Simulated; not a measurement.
# YSbPb2O6: one candidate structure, part 2 of 3

Where does YSbPb2O6 go from the start given, K2NaScF6 type (Fm-3m, No. 225)?

DFT PBE, scalar-relativistic, plane waves, PAW.

## (4) The relaxation

input.yaml

```yaml
crystal:
  lattice:
    - [0.0, 4.2022338975, 4.2022338975]
    - [4.2022338975, 0.0, 4.2022338975]
    - [4.2022338975, 4.2022338975, 0.0]
  atoms:
    - { symbol: "Y", position: [0.5, 0.5, 0.5] }
    - { symbol: Sb, position: [0.0, 0.0, 0.0] }
    - { symbol: Pb, position: [0.25, 0.25, 0.25] }
    - { symbol: Pb, position: [0.75, 0.75, 0.75] }
    - { symbol: O, position: [0.76269845, 0.23730155, 0.23730155] }
    - { symbol: O, position: [0.23730155, 0.76269845, 0.23730155] }
    - { symbol: O, position: [0.23730155, 0.76269845, 0.76269845] }
    - { symbol: O, position: [0.76269845, 0.23730155, 0.76269845] }
    - { symbol: O, position: [0.23730155, 0.23730155, 0.76269845] }
    - { symbol: O, position: [0.76269845, 0.76269845, 0.23730155] }
basis:
  ecutwfc: 420
kpoints:
  mp_grid: { grid: [6, 6, 6] }
hamiltonian:
  xc: pbe
scf:
  occupations: { method: gaussian, width: 0.02 }
output:
  forces: true
  stress: true
  eigenvalues: true
relax:
  adjacent_minimum: "off"
  f_tol: 0.01
  max_steps: 80
  cell: { stress_tol: 0.05 }
```

Started as:

```sh
dft run input.yaml --threads 1 --pin off --max-ram 2560MiB --backend cpu --events-out ev --progress --plain --runs-dir out
```

The program printed:

```text
Warning: RAYON_NUM_THREADS=1 ignored (pool sized by the plan → 1); use --threads N
Engine: dft, aarch64-unknown-linux-gnu
Pseudopotentials: kind: paw
Pseudopotential: Y, paw, valence charge 11, recommended cutoff 420 eV (normal), Y.paw
Pseudopotential: Sb, paw, valence charge 15, recommended cutoff 420 eV (normal), Sb.paw
Pseudopotential: Pb, paw, valence charge 14, recommended cutoff 420 eV (normal), Pb.paw
Pseudopotential: O, paw, valence charge 6, recommended cutoff 420 eV (normal), O.paw
Functional definition: PBE
  parameter kappa = 0.804
  parameter beta = 0.06672455060314922
  exchange = pbe_x(kappa = kappa, mu = beta*pi^2/3)
  correlation = pbe_c(beta = beta)
Crystal: 10 atoms, lattice volume = 148.413 Å³
Basis set: ecut = 420 eV, 2891 PW (Γ), exchange–correlation on 80×80×80 points (8 copies of the dense FFT grid, shifted against one another)
Bands: 55, of which v1, the nominal top of the filled ones, is band 45 counted from 1 (44 counted from 0)
Symmetry: 48 space group operations
Space group: Fm-3m (ITA 225), of the structure as read, at distance tolerance 5.3e-5 Å
k-points: 16 of 216
Non-local potential: Y, projectors of the file, l = 0: 3, l = 1: 2, l = 2: 2, l = 3: 1
Non-local potential: Sb, projectors of the file, l = 0: 2, l = 1: 2, l = 2: 2, l = 3: 2
Non-local potential: Pb, projectors of the file, l = 0: 2, l = 1: 2, l = 2: 2, l = 3: 2
Non-local potential: O, projectors of the file, l = 0: 2, l = 1: 2, l = 2: 1
PAW form: soft (Blöchl's): semilocal exchange-correlation on the pseudo side does not see the compensation charge
PAW one-centre angular grid: Y, 590 points (default); XC on 64 Gauss nodes
PAW one-centre angular grid: Sb, 590 points (default); XC on 64 Gauss nodes
PAW one-centre angular grid: Pb, 590 points (default); XC on 64 Gauss nodes
PAW one-centre angular grid: O, 110 points (default); XC on 64 Gauss nodes
Initial density: superposition of atomic densities (neutral atoms: chi_scale 0, normalization atom), corrected by the library's trained network
Initial wavefunctions: pseudopotential atomic-orbital guess
Functional: x = pbe(κ = 0.804, μ = 0.2195149727645171), c = pbe(β = 0.06672455060314922)
SCF iter   1: F=—  HF=-37553.778021 eV  |F-HF|=—  |Δ(HF+E_count)|=         —  Δρ=1.34e-3  dr2=2.81e-3  ethr=1.77e-3  ⟨swp⟩=6.1  Hψ=3518  notcnv=0
preconditioner: auto → Resta (q_TF=auto, 2.510 Å⁻¹)  ε∞=3.9  [insulator: Δε(μ)=2.367 eV  Ē_g=16.872 eV  σ=0.020 eV  W_gap=1.00  n_scr=50 (ndim 8)  ℏωp=28.6 eV  f_vac=0.000  D(μ)=0.00/eV (n_scr^D=0)  ε∞_Penn≈3.9]
SCF iter   2: F=—  HF=-37553.778855 eV  |F-HF|=—  |Δ(HF+E_count)|=   8.34e-4  Δρ=6.02e-4  dr2=7.38e-4  ethr=3.12e-6  ⟨swp⟩=2.8  Hψ=1875  notcnv=0  defer=46
SCF iter   3: F=—  HF=-37553.778925 eV  |F-HF|=—  |Δ(HF+E_count)|=   7.03e-5  Δρ=1.33e-4  dr2=4.61e-5  ethr=8.20e-7  ⟨swp⟩=2.0  Hψ=1390  notcnv=0  defer=46
SCF iter   4: F=—  HF=-37553.778819 eV  |F-HF|=—  |Δ(HF+E_count)|=   1.07e-4  Δρ=3.52e-5  dr2=1.73e-6  ethr=5.12e-8  ⟨swp⟩=2.7  Hψ=1638  notcnv=0  defer=46
SCF iter   5: F=—  HF=-37553.778819 eV  |F-HF|=—  |Δ(HF+E_count)|=   1.07e-7  Δρ=6.65e-6  dr2=1.16e-7  ethr=1.92e-9  ⟨swp⟩=2.0  Hψ=1439  notcnv=0  defer=46
SCF iter   6: F=-37553.778819 eV  HF=-37553.778819 eV  |F-HF|=8.00e-10  |Δ(HF+E_count)|=   2.39e-9  Δρ=2.36e-6  dr2=9.27e-9  ethr=1.11e-10  ⟨swp⟩=9.4  Hψ=3928  notcnv=0
SCF 1 converged in 6 iterations: F = -37553.778819 eV  dr2 = 9.27e-9
relax step   1: F+E_penalty+E_count = -37553.77881887 eV  Δ(F+E_penalty+E_count) = +0.000e0 eV  max|allowed force component| = 1.810e-2 eV/Å  Δτ_max = 0.0000 Å  P = +0.266 GPa  Ω = 148.413 Å³  (6 SCF iters, dr2 threshold 1.00e-7 eV, accepted)
Crystal: 10 atoms, lattice volume = 148.882 Å³
Initial density: handed on by an earlier stage of this run
Initial wavefunctions: those handed on with the density
iter 1 solved again at ethr=4.12e-7 eV; its pass at ethr=3.10e-3 eV (dr2=3.71e-4 eV) is discarded
SCF iter   1: F=—  HF=-37553.777759 eV  |F-HF|=—  |Δ(HF+E_count)|=         —  Δρ=3.77e-4  dr2=3.99e-4  ethr=4.12e-7  ⟨swp⟩=2.8  Hψ=3549  notcnv=0
preconditioner: auto → Resta (q_TF=auto, 2.509 Å⁻¹)  ε∞=3.9  [insulator: Δε(μ)=2.356 eV  Ē_g=16.865 eV  σ=0.020 eV  W_gap=1.00  n_scr=50 (ndim 8)  ℏωp=28.5 eV  f_vac=0.000  D(μ)=0.00/eV (n_scr^D=0)  ε∞_Penn≈3.9]
SCF iter   2: F=—  HF=-37553.777661 eV  |F-HF|=—  |Δ(HF+E_count)|=   9.73e-5  Δρ=1.80e-4  dr2=1.08e-4  ethr=4.12e-7  ⟨swp⟩=2.0  Hψ=961  notcnv=0
SCF iter   3: F=—  HF=-37553.777530 eV  |F-HF|=—  |Δ(HF+E_count)|=   1.32e-4  Δρ=2.98e-5  dr2=2.25e-6  ethr=1.19e-7  ⟨swp⟩=2.0  Hψ=1147  notcnv=0
iter 4 did not close the SCF: its close was put off for the readings that it lacked (scf_convergence_deferred on its scf_iter line)
SCF iter   4: F=-37553.777529 eV  HF=-37553.777529 eV  |F-HF|=5.90e-8  |Δ(HF+E_count)|=   3.40e-7  Δρ=7.51e-6  dr2=1.55e-7  ethr=2.50e-9  ⟨swp⟩=2.2  Hψ=1289  notcnv=0
iter 5 did not close the SCF: its close was put off for the readings that it lacked (scf_convergence_deferred on its scf_iter line)
SCF iter   5: F=-37553.777529 eV  HF=-37553.777529 eV  |F-HF|=2.04e-10  |Δ(HF+E_count)|=   1.07e-8  Δρ=1.89e-6  dr2=4.29e-9  ethr=1.72e-10  ⟨swp⟩=2.1  Hψ=1486  notcnv=0
SCF iter   6: F=-37553.777529 eV  HF=-37553.777529 eV  |F-HF|=1.38e-10  |Δ(HF+E_count)|=   1.71e-9  Δρ=4.39e-7  dr2=2.64e-10  ethr=4.77e-12  ⟨swp⟩=3.2  Hψ=2685  notcnv=0
SCF 2 converged in 6 iterations: F = -37553.777529 eV  dr2 = 2.64e-10
relax step   2: F+E_penalty+E_count = -37553.77752920 eV  Δ(F+E_penalty+E_count) = +1.290e-3 eV  max|allowed force component| = 1.759e-2 eV/Å  Δτ_max = 0.0014 Å  P = -0.147 GPa  Ω = 148.882 Å³  energy of the carried Pulay correction = -1.464e-3 eV  (6 SCF iters, dr2 threshold 1.77e-7 eV, accepted)
Crystal: 10 atoms, lattice volume = 148.708 Å³
iter 1 solved again at ethr=5.97e-8 eV; its pass at ethr=3.10e-3 eV (dr2=5.37e-5 eV) is discarded
SCF iter   1: F=—  HF=-37553.778305 eV  |F-HF|=—  |Δ(HF+E_count)|=         —  Δρ=1.40e-4  dr2=5.80e-5  ethr=5.97e-8  ⟨swp⟩=2.7  Hψ=3530  notcnv=0
preconditioner: auto → Resta (q_TF=auto, 2.509 Å⁻¹)  ε∞=3.9  [insulator: Δε(μ)=2.364 eV  Ē_g=16.869 eV  σ=0.020 eV  W_gap=1.00  n_scr=50 (ndim 8)  ℏωp=28.6 eV  f_vac=0.000  D(μ)=0.00/eV (n_scr^D=0)  ε∞_Penn≈3.9]
SCF iter   2: F=—  HF=-37553.778189 eV  |F-HF|=—  |Δ(HF+E_count)|=   1.16e-4  Δρ=6.85e-5  dr2=1.60e-5  ethr=5.97e-8  ⟨swp⟩=2.0  Hψ=961  notcnv=0
SCF iter   3: F=—  HF=-37553.778184 eV  |F-HF|=—  |Δ(HF+E_count)|=   4.87e-6  Δρ=1.12e-5  dr2=3.07e-7  ethr=1.78e-8  ⟨swp⟩=2.0  Hψ=1151  notcnv=0
iter 4 did not close the SCF: its close was put off for the readings that it lacked (scf_convergence_deferred on its scf_iter line)
SCF iter   4: F=-37553.778184 eV  HF=-37553.778184 eV  |F-HF|=8.71e-9  |Δ(HF+E_count)|=   4.39e-8  Δρ=2.78e-6  dr2=2.11e-8  ethr=3.41e-10  ⟨swp⟩=2.1  Hψ=1260  notcnv=0
iter 5 did not close the SCF: its close was put off for the readings that it lacked (scf_convergence_deferred on its scf_iter line)
SCF iter   5: F=-37553.778184 eV  HF=-37553.778184 eV  |F-HF|=5.09e-11  |Δ(HF+E_count)|=   2.10e-9  Δρ=7.53e-7  dr2=6.98e-10  ethr=2.34e-11  ⟨swp⟩=2.0  Hψ=1479  notcnv=0
SCF iter   6: F=-37553.778184 eV  HF=-37553.778184 eV  |F-HF|=3.64e-11  |Δ(HF+E_count)|=  2.04e-10  Δρ=1.82e-7  dr2=4.43e-11  ethr=1.00e-12  ⟨swp⟩=1.8  Hψ=2225  notcnv=0
SCF 3 converged in 6 iterations: F = -37553.778184 eV  dr2 = 4.43e-11
relax step   3: F+E_penalty+E_count = -37553.77818365 eV  Δ(F+E_penalty+E_count) = -6.545e-4 eV  max|allowed force component| = 9.349e-4 eV/Å  Δτ_max = 0.0006 Å  P = +0.002 GPa  Ω = 148.708 Å³  energy of the carried Pulay correction = -9.232e-4 eV  (6 SCF iters, dr2 threshold 5.42e-8 eV, accepted)
Initial wavefunctions: pseudopotential atomic-orbital guess (no wavefunctions were taken with the density)
iter 1 solved again at ethr=4.11e-8 eV; its pass at ethr=3.10e-3 eV (dr2=3.70e-5 eV) is discarded
SCF iter   1: F=—  HF=-37553.778724 eV  |F-HF|=—  |Δ(HF+E_count)|=         —  Δρ=7.04e-6  dr2=1.26e-8  ethr=4.11e-8  ⟨swp⟩=4.2  Hψ=6519  notcnv=0
preconditioner: auto → Resta (q_TF=auto, 2.509 Å⁻¹)  ε∞=3.9  [insulator: Δε(μ)=2.363 eV  Ē_g=16.869 eV  σ=0.020 eV  W_gap=1.00  n_scr=50 (ndim 8)  ℏωp=28.6 eV  f_vac=0.000  D(μ)=0.00/eV (n_scr^D=0)  ε∞_Penn≈3.9]
SCF iter   2: F=—  HF=-37553.778626 eV  |F-HF|=—  |Δ(HF+E_count)|=   9.78e-5  Δρ=3.43e-6  dr2=2.42e-9  ethr=1.40e-11  ⟨swp⟩=3.2  Hψ=1868  notcnv=0
SCF iter   3: F=—  HF=-37553.778626 eV  |F-HF|=—  |Δ(HF+E_count)|=   6.24e-9  Δρ=8.36e-7  dr2=1.98e-10  ethr=2.68e-12  ⟨swp⟩=2.0  Hψ=1455  notcnv=0
iter 4 did not close the SCF: its close was put off for the readings that it lacked (scf_convergence_deferred on its scf_iter line)
SCF iter   4: F=-37553.778626 eV  HF=-37553.778626 eV  |F-HF|=1.46e-11  |Δ(HF+E_count)|=  4.22e-10  Δρ=1.02e-7  dr2=3.02e-12  ethr=1.00e-12  ⟨swp⟩=1.0  Hψ=880  notcnv=0
iter 5 did not close the SCF: its close was put off for the readings that it lacked (scf_convergence_deferred on its scf_iter line)
SCF iter   5: F=-37553.778626 eV  HF=-37553.778626 eV  |F-HF|=7.28e-12  |Δ(HF+E_count)|=  7.28e-12  Δρ=1.78e-8  dr2=3.08e-13  ethr=1.00e-12  ⟨swp⟩=1.0  Hψ=880  notcnv=0
iter 6 did not close the SCF: its close was put off for the readings that it lacked (scf_convergence_deferred on its scf_iter line)
SCF iter   6: F=-37553.778626 eV  HF=-37553.778626 eV  |F-HF|=7.28e-12  |Δ(HF+E_count)|=    0.00e0  Δρ=5.53e-9  dr2=3.48e-14  ethr=1.00e-12  ⟨swp⟩=1.0  Hψ=880  notcnv=0
iter 7 did not close the SCF: its close was put off for the readings that it lacked (scf_convergence_deferred on its scf_iter line)
SCF iter   7: F=-37553.778626 eV  HF=-37553.778626 eV  |F-HF|=7.28e-12  |Δ(HF+E_count)|=  7.28e-12  Δρ=1.00e-9  dr2=1.13e-15  ethr=1.00e-12  ⟨swp⟩=1.0  Hψ=880  notcnv=0
SCF iter   8: F=-37553.778626 eV  HF=-37553.778626 eV  |F-HF|=7.28e-12  |Δ(HF+E_count)|=  1.46e-11  Δρ=3.91e-10  dr2=2.39e-16  ethr=1.00e-12  ⟨swp⟩=1.8  Hψ=1858  notcnv=0
SCF 4 converged in 8 iterations: F = -37553.778626 eV  dr2 = 2.39e-16
relax step   4: F+E_penalty+E_count = -37553.77862623 eV  Δ(F+E_penalty+E_count) = -4.426e-4 eV  max|allowed force component| = 9.245e-4 eV/Å  Δτ_max = 0.0000 Å  P = +0.012 GPa  Ω = 148.708 Å³  stress off target by 1.20e-2 GPa  SCF on the basis re-selected at this cell (its energy is not comparable with the rows above)  (8 SCF iters)
basis re-selected at this cell: Δ(F+E_penalty+E_count) = -4.426e-4 eV, ΔP = +0.010 GPa vs the last step (what re-selecting the basis moved, of the pressure what is left beyond the Pulay correction that the steps carried, after the strain that the cell walked since its last selection, with what the two solves' SCF thresholds leave and, on support functions, any second-order correction that the steps lacked; it is no measure of the basis error at this ecutwfc). This SCF's stress stands 1.20e-2 GPa from its target on what of the cell is left free (relax.cell.stress_tol is 5.00e-2 GPa) and its largest allowed force component is 9.25e-4 eV/Å (relax.f_tol is 1.00e-2 eV/Å): within both
SCF converged after 8 iterations
Free energy (F): -37553.778626 eV
Harris-Foulkes:  -37553.778626 eV  (|F-HF|=7.28e-12)
Internal energy: -37553.778626 eV  (E = F + TS)
E sigma→0 (E₀):  -37553.778626 eV
Fermi energy:    10.200061 eV
--- Per-component energies (eV) ---
  E_band       = -284.055935
  E_kinetic    = 2136.809346
  E_local      = -5926.257078  (includes V_loc(G=0)·N_el)
  E_nonlocal   = 1409.611406
  E_hartree    = 2329.270502
  E_xc         = -1199.062019
  E_vxc        = -1128.827730  (∫ρ·V_xc dr)
  E_paw        = -29161.894014  (= ΣΔE_a)
  E_vpaw       = -1433.947469  (= ΣTr[D̂ρ^β])
  E_aug_tail   = 0.014585  (compensation charges beyond the density's cutoff)
  E_ewald      = -7142.271354
  E_smearing   = -0.000000  (= −TS)
  E_closure    = 0.000000  (closes the sum)
  Σ components = -37553.778626   (vs F -37553.778626, Δ=0.00e0)
--- Forces (eV/Å), atoms counted from 1 ---
  atom   1  Y      0.00000000    -0.00000000    -0.00000000
  atom   2  Sb     0.00000000    -0.00000000     0.00000000
  atom   3  Pb     0.00000000     0.00000000    -0.00000000
  atom   4  Pb    -0.00000000    -0.00000000     0.00000000
  atom   5  O      0.00092451    -0.00000000    -0.00000000
  atom   6  O      0.00000000     0.00092451     0.00000000
  atom   7  O     -0.00092451     0.00000000     0.00000000
  atom   8  O      0.00000000    -0.00092451    -0.00000000
  atom   9  O     -0.00000000    -0.00000000     0.00092451
  atom  10  O      0.00000000     0.00000000    -0.00092451
  max |Σ_I F_I| component: 2.57e-18 eV/Å
--- Stress (GPa, compression-positive) ---
        0.012046       0.000000       0.000000
        0.000000       0.012046      -0.000000
        0.000000      -0.000000       0.012046
  P = ⅓ Tr σ = 0.0120 GPa (0.120 kbar)
--- Band table (eV; the first three rows and the last of 16) ---
  k-point 0: bands = ["-30.4802", "-19.1023", "-19.1023", "-18.9021", "-18.9021", "-18.9021", "-11.0607", "-11.0607", "-11.0607", "-8.9241", "-7.2237", "-7.2237", "-7.2237", "-7.0828", "-7.0828", "-6.7972", "-6.7972", "-6.7972", "-6.7723", "-6.7723", "-6.4600", "-6.4600", "-6.4600", "-6.4487", "-6.4487", "1.1599", "2.9099", "3.0400", "5.0526", "5.0526", "5.0526", "5.1632", "5.1632", "5.1632", "6.8584", "6.8584", "7.8143", "7.8143", "7.8143", "8.0343", "8.0343", "8.0343", "8.9989", "8.9989", "8.9989", "13.5516", "14.4357", "14.4357", "14.4357", "15.1035", "15.1035", "15.1035", "15.7265", "15.7265", "15.7265"]
  k-point 1: bands = ["-30.4802", "-19.1024", "-19.1024", "-18.9021", "-18.9021", "-18.9021", "-11.0852", "-11.0517", "-11.0517", "-8.7999", "-7.3593", "-7.3593", "-7.2881", "-6.9840", "-6.9840", "-6.7996", "-6.7996", "-6.7984", "-6.7773", "-6.7773", "-6.5955", "-6.5955", "-6.5352", "-6.2722", "-6.2722", "1.3341", "2.7192", "2.7538", "4.9081", "4.9081", "5.0352", "5.3237", "5.3237", "5.8203", "6.9517", "6.9517", "7.8072", "7.8072", "7.8627", "8.0171", "8.0171", "8.0870", "8.8992", "8.8992", "8.9341", "13.6166", "13.9684", "14.3556", "14.3556", "14.4084", "14.7505", "14.7505", "15.7749", "15.7916", "15.7916"]
  k-point 2: bands = ["-30.4801", "-19.1026", "-19.1026", "-18.9021", "-18.9020", "-18.9020", "-11.1300", "-11.0336", "-11.0336", "-8.4950", "-7.5144", "-7.5144", "-7.4851", "-6.8947", "-6.8947", "-6.8079", "-6.8079", "-6.7972", "-6.7920", "-6.7920", "-6.6791", "-6.6735", "-6.6735", "-6.1118", "-6.1118", "1.7071", "2.3135", "2.5104", "4.6740", "4.6740", "4.8505", "5.7439", "5.7439", "6.8966", "6.8966", "7.0506", "7.7216", "7.7216", "8.1000", "8.1885", "8.1885", "8.2275", "8.6534", "8.6534", "8.7695", "12.7449", "12.9282", "14.1964", "14.1964", "14.3301", "14.3301", "14.4462", "15.7333", "15.7795", "15.7795"]
  k-point 15: bands = ["-30.4801", "-19.1024", "-19.1024", "-18.9021", "-18.9020", "-18.9020", "-11.0717", "-11.0651", "-11.0648", "-8.6832", "-7.4314", "-7.0874", "-7.0835", "-7.0161", "-6.8315", "-6.8196", "-6.8130", "-6.8099", "-6.8026", "-6.8006", "-6.7716", "-6.7077", "-6.6514", "-6.5044", "-6.3143", "1.6248", "1.9712", "2.0375", "4.7978", "5.4557", "5.6191", "6.7364", "6.7872", "6.8517", "7.0632", "7.1166", "7.2517", "7.4894", "7.6674", "7.8470", "7.9371", "8.1744", "8.2503", "8.6934", "8.8218", "11.8953", "12.8510", "13.4495", "13.5005", "13.6468", "13.8526", "13.9638", "15.7316", "16.2142", "16.4915"]
--- Relaxed structure (3 steps of the walk, 3 accepted, 1 SCFs on fresh bases) ---
  F+E_penalty+E_count = -37553.77862623 eV   max|allowed force component| = 9.245e-4 eV/Å   (the final SCF, on the basis selected at the relaxed cell)
  cell:  # Å, volume = 148.7082 Å³
    - [-4.139989776727666e-35, 4.205022648789947, 4.205022648789947]
    - [4.205022648789947, 2.0063027379526383e-34, 4.205022648789947]
    - [4.205022648789947, 4.205022648789947, -5.732293537007537e-35]
  atoms:
    - { symbol: Y, position: [0.5, 0.5, 0.5] }
    - { symbol: Sb, position: [1.4190338030012564e-20, 1.2900307300012007e-21, -1.6770399490014936e-20] }
    - { symbol: Pb, position: [0.25, 0.25, 0.25] }
    - { symbol: Pb, position: [0.75, 0.75, 0.75] }
    - { symbol: O, position: [0.7627931402713217, 0.23720685972867833, 0.23720685972867828] }
    - { symbol: O, position: [0.23720685972867833, 0.7627931402713217, 0.23720685972867828] }
    - { symbol: O, position: [0.23720685972867828, 0.7627931402713217, 0.7627931402713217] }
    - { symbol: O, position: [0.7627931402713217, 0.23720685972867828, 0.7627931402713217] }
    - { symbol: O, position: [0.23720685972867833, 0.23720685972867833, 0.7627931402713217] }
    - { symbol: O, position: [0.7627931402713217, 0.7627931402713217, 0.23720685972867828] }
```

Wall time 30 s (1 thread of Arm Neoverse V2, shared host); peak memory 0.48 GiB.

Step by step:

| step | energy from step 1 (eV/cell) | largest force component (eV/Å) | pressure (GPa) | volume (Å³) |
| --- | --- | --- | --- | --- |
| 1 | 0.0000 | 0.0181 | 0.27 | 148.41 |
| 2 | 0.0013 | 0.0176 | -0.15 | 148.88 |
| 3 | 0.0006 | 0.0009 | 0.00 | 148.71 |
| 4 | 0.0002 | 0.0009 | 0.01 | 148.71 |

Step 1 is the start. Step 4 repeats the geometry before it on a plane-wave basis chosen anew for that cell, so its energy need not be comparable with the rows above.

Lengths and angles in the start's conventional setting:

|  | before | after | change |
| --- | --- | --- | --- |
| a (Å) | 8.404 | 8.410 | +0.1 % |
| b (Å) | 8.404 | 8.410 | +0.1 % |
| c (Å) | 8.404 | 8.410 | +0.1 % |
| volume (Å³/atom) | 14.84 | 14.87 | +0.2 % |
| shortest distance (Å) | 1.994 | 1.995 | 0.0 % |
| space group (0.01 Å) | Fm-3m | Fm-3m | same |

The run keeps the 48 symmetry operations of the start, so it could not have lowered the symmetry.

[end of part 2 of 3]
